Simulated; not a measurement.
# TaSiNi: one candidate of a structure search, part 3 of 3

Where does this trial cell of TaSiNi go when cell and atoms are let free?

DFT PBE, scalar-relativistic, plane waves, PAW.

## Step 4: Coarse relaxation, continued

The end of the coarse run is made exact in the group found at a tolerance of 0.06 Å and reduced to its primitive cell. The moments had died out, so spin is switched off.

File input.yaml:

```yaml
crystal:
  lattice:
    - [4.3119995088, 0.0, 0.0]
    - [-2.1559997544, 3.7343011157, 0.0]
    - [0.0, 0.0, 2.7949360088]
  atoms:
    - { symbol: Ta, position: [0.0, 0.0, 0.0] }
    - { symbol: Si, position: [0.3333333333, 0.6666666667, 0.0] }
    - { symbol: Ni, position: [0.6666666667, 0.3333333333, 0.5] }
basis:
  ecutwfc: 420
kpoints:
  mp_grid: { grid: [6, 6, 6] }
hamiltonian:
  xc: pbe
scf:
  occupations: { method: gaussian, width: 0.1 }
  lower_state_search: "off"
output:
  forces: true
  stress: true
  eigenvalues: true
relax:
  adjacent_minimum: "off"
  f_tol: 0.04
  max_steps: 70
  cell: { stress_tol: 0.4 }
```

Launch:

```
> dft run input.yaml --threads 1 --pin off --max-ram 2560MiB --backend cpu --events-out ev --progress --plain --runs-dir out
```

The log of the run, cut to the lines that bear on the results:

```text
[...]
relax step   5: F+E_penalty+E_count = -16407.32473308 eV  Δ(F+E_penalty+E_count) = +8.424e-5 eV  max|allowed force component| = 1.382e-16 eV/Å  Δτ_max = 0.0000 Å  P = +0.045 GPa  Ω = 44.516 Å³  stress off target by 9.76e-2 GPa  SCF on the basis re-selected at this cell (its energy is not [...]
SCF converged after 6 iterations
Free energy (F): -16407.324733 eV
[...]
E sigma→0 (E₀):  -16407.316215 eV
[...]
    - [4.356011639952265, 2.443164069262939e-18, 1.638628115082359e-18]
    - [-2.1780058199761325, 3.772416739379375, -8.193140575411809e-19]
    - [1.0621199549177935e-18, -1.0088682629942975e-33, 2.7090080308251867]
  atoms:
    - { symbol: Ta, position: [2.1482453035715613e-34, 1.8337436380163541e-34, 3.3018338480020177e-35] }
    - { symbol: Si, position: [0.33333333333333337, 0.6666666666666667, -6.556610770572202e-35] }
    - { symbol: Ni, position: [0.6666666666666667, 0.33333333333333337, 0.5000000000000001] }
```

Wall time 19 s (1 thread of Intel Xeon Platinum 8488C (Sapphire Rapids), shared host); peak memory 0.42 GiB.

## Step 5: Relaxation on the finer mesh

The end of the coarse run is made exact in the group found at a tolerance of 0.06 Å and reduced to its primitive cell.

File input.yaml:

```yaml
crystal:
  lattice:
    - [4.35601164, 0.0, 0.0]
    - [-2.17800582, 3.7724167394, 0.0]
    - [0.0, 0.0, 2.7090080308]
  atoms:
    - { symbol: Ta, position: [0.0, 0.0, 0.0] }
    - { symbol: Si, position: [0.3333333333, 0.6666666667, 0.0] }
    - { symbol: Ni, position: [0.6666666667, 0.3333333333, 0.5] }
basis:
  ecutwfc: 420
kpoints:
  mp_grid: { grid: [12, 12, 16] }
hamiltonian:
  xc: pbe
scf:
  occupations: { method: gaussian, width: 0.1 }
output:
  forces: true
  stress: true
  eigenvalues: true
relax:
  adjacent_minimum: "off"
  f_tol: 0.01
  max_steps: 80
  cell: { stress_tol: 0.05 }
```

Launch:

```
> dft run input.yaml --threads 1 --pin off --max-ram 2560MiB --backend cpu --events-out ev --progress --plain --runs-dir out
```

The log of the run, cut to the lines that bear on the results:

```text
Warning: RAYON_NUM_THREADS=1 ignored (pool sized by the plan → 1); use --threads N
[...]
Pseudopotentials: kind: paw
Pseudopotential: Ta, paw, valence charge 13, recommended cutoff 420 eV (normal), Ta.paw
Pseudopotential: Si, paw, valence charge 4, recommended cutoff 420 eV (normal), Si.paw
Pseudopotential: Ni, paw, valence charge 18, recommended cutoff 420 eV (normal), Ni.paw
Functional definition: PBE
[...]
Crystal: 3 atoms, lattice volume = 44.516 Å³
[...]
  cell:  # Å, volume = 44.5693 Å³
    - [4.350377079026822, -6.255619312798184e-19, -3.156181171734523e-34]
    - [-2.175188539513411, 3.767537066478771, -1.1552424878009718e-34]
    - [-1.962832252879851e-34, -1.962832252879851e-34, 2.7192642269873883]
  atoms:
    - { symbol: Ta, position: [-1.4971166205873236e-34, -1.815215917647309e-34, 0.0] }
    - { symbol: Si, position: [0.3333333333333333, 0.6666666666666666, 0.0] }
    - { symbol: Ni, position: [0.6666666666666666, 0.3333333333333333, 0.5] }
```

It took 77 s on 1 thread of Intel Xeon Platinum 8488C (Sapphire Rapids), shared host; peak memory 0.55 GiB.

The steps of the relaxation:

| step | E - E(step 1) (eV/cell) | largest force component (eV/Å) | pressure (GPa) | volume (Å³) |
| --- | --- | --- | --- | --- |
| 1 | 0.0000 | 0.0000 | 0.07 | 44.52 |
| 2 | -0.0006 | 0.0000 | -0.03 | 44.58 |
| 3 | -0.0006 | 0.0000 | 0.00 | 44.57 |
| 4 | -0.0006 | 0.0000 | 0.00 | 44.57 |

Step 1 is the start. Step 4 repeats the geometry before it on a plane-wave basis chosen anew for that cell, so its energy need not be comparable with the rows above.

|  | before | after | change |
| --- | --- | --- | --- |
| a (Å) | 4.356 | 4.350 | -0.1 % |
| b (Å) | 4.356 | 4.350 | -0.1 % |
| c (Å) | 2.709 | 2.719 | +0.4 % |
| volume (Å³/atom) | 14.84 | 14.86 | +0.1 % |
| shortest distance (Å) | 2.515 | 2.512 | -0.1 % |
| space group (0.01 Å) | P-6m2 | P-6m2 | same |

The run keeps the 12 symmetry operations of the start, so it could not have lowered the symmetry.

## Step 6: Summary of results

What follows sums up all 3 parts. Changes of volume or cell count from the first structure of part 1.

| quantity | value |
| --- | --- |
| symmetry at the end (tolerance 0.05 Å) | space group P-6m2 (No. 187) |
| conventional cell | a = 4.350 Å, b = 4.350 Å, c = 2.719 Å, α = 90.00°, β = 90.00°, γ = 120.00° |
| volume | 14.86 Å³/atom |
| energy over the elements | +0.17 eV/atom |
| gap on the mesh | none (metal) |

The space group P-6m2 (No. 187) is kept, and the volume per atom shrinks by 7.7 % from the first guess. The formation energy is positive, so the separate elements lie lower. No finished test with a distortion of lower symmetry is shown, so the end may be a saddle point. The runs treat Ta without spin-orbit coupling. A spin-polarised run here lost its starting moments, which speaks against magnetism, though one start doesn't rule it out. Other magnetic orders were not searched.
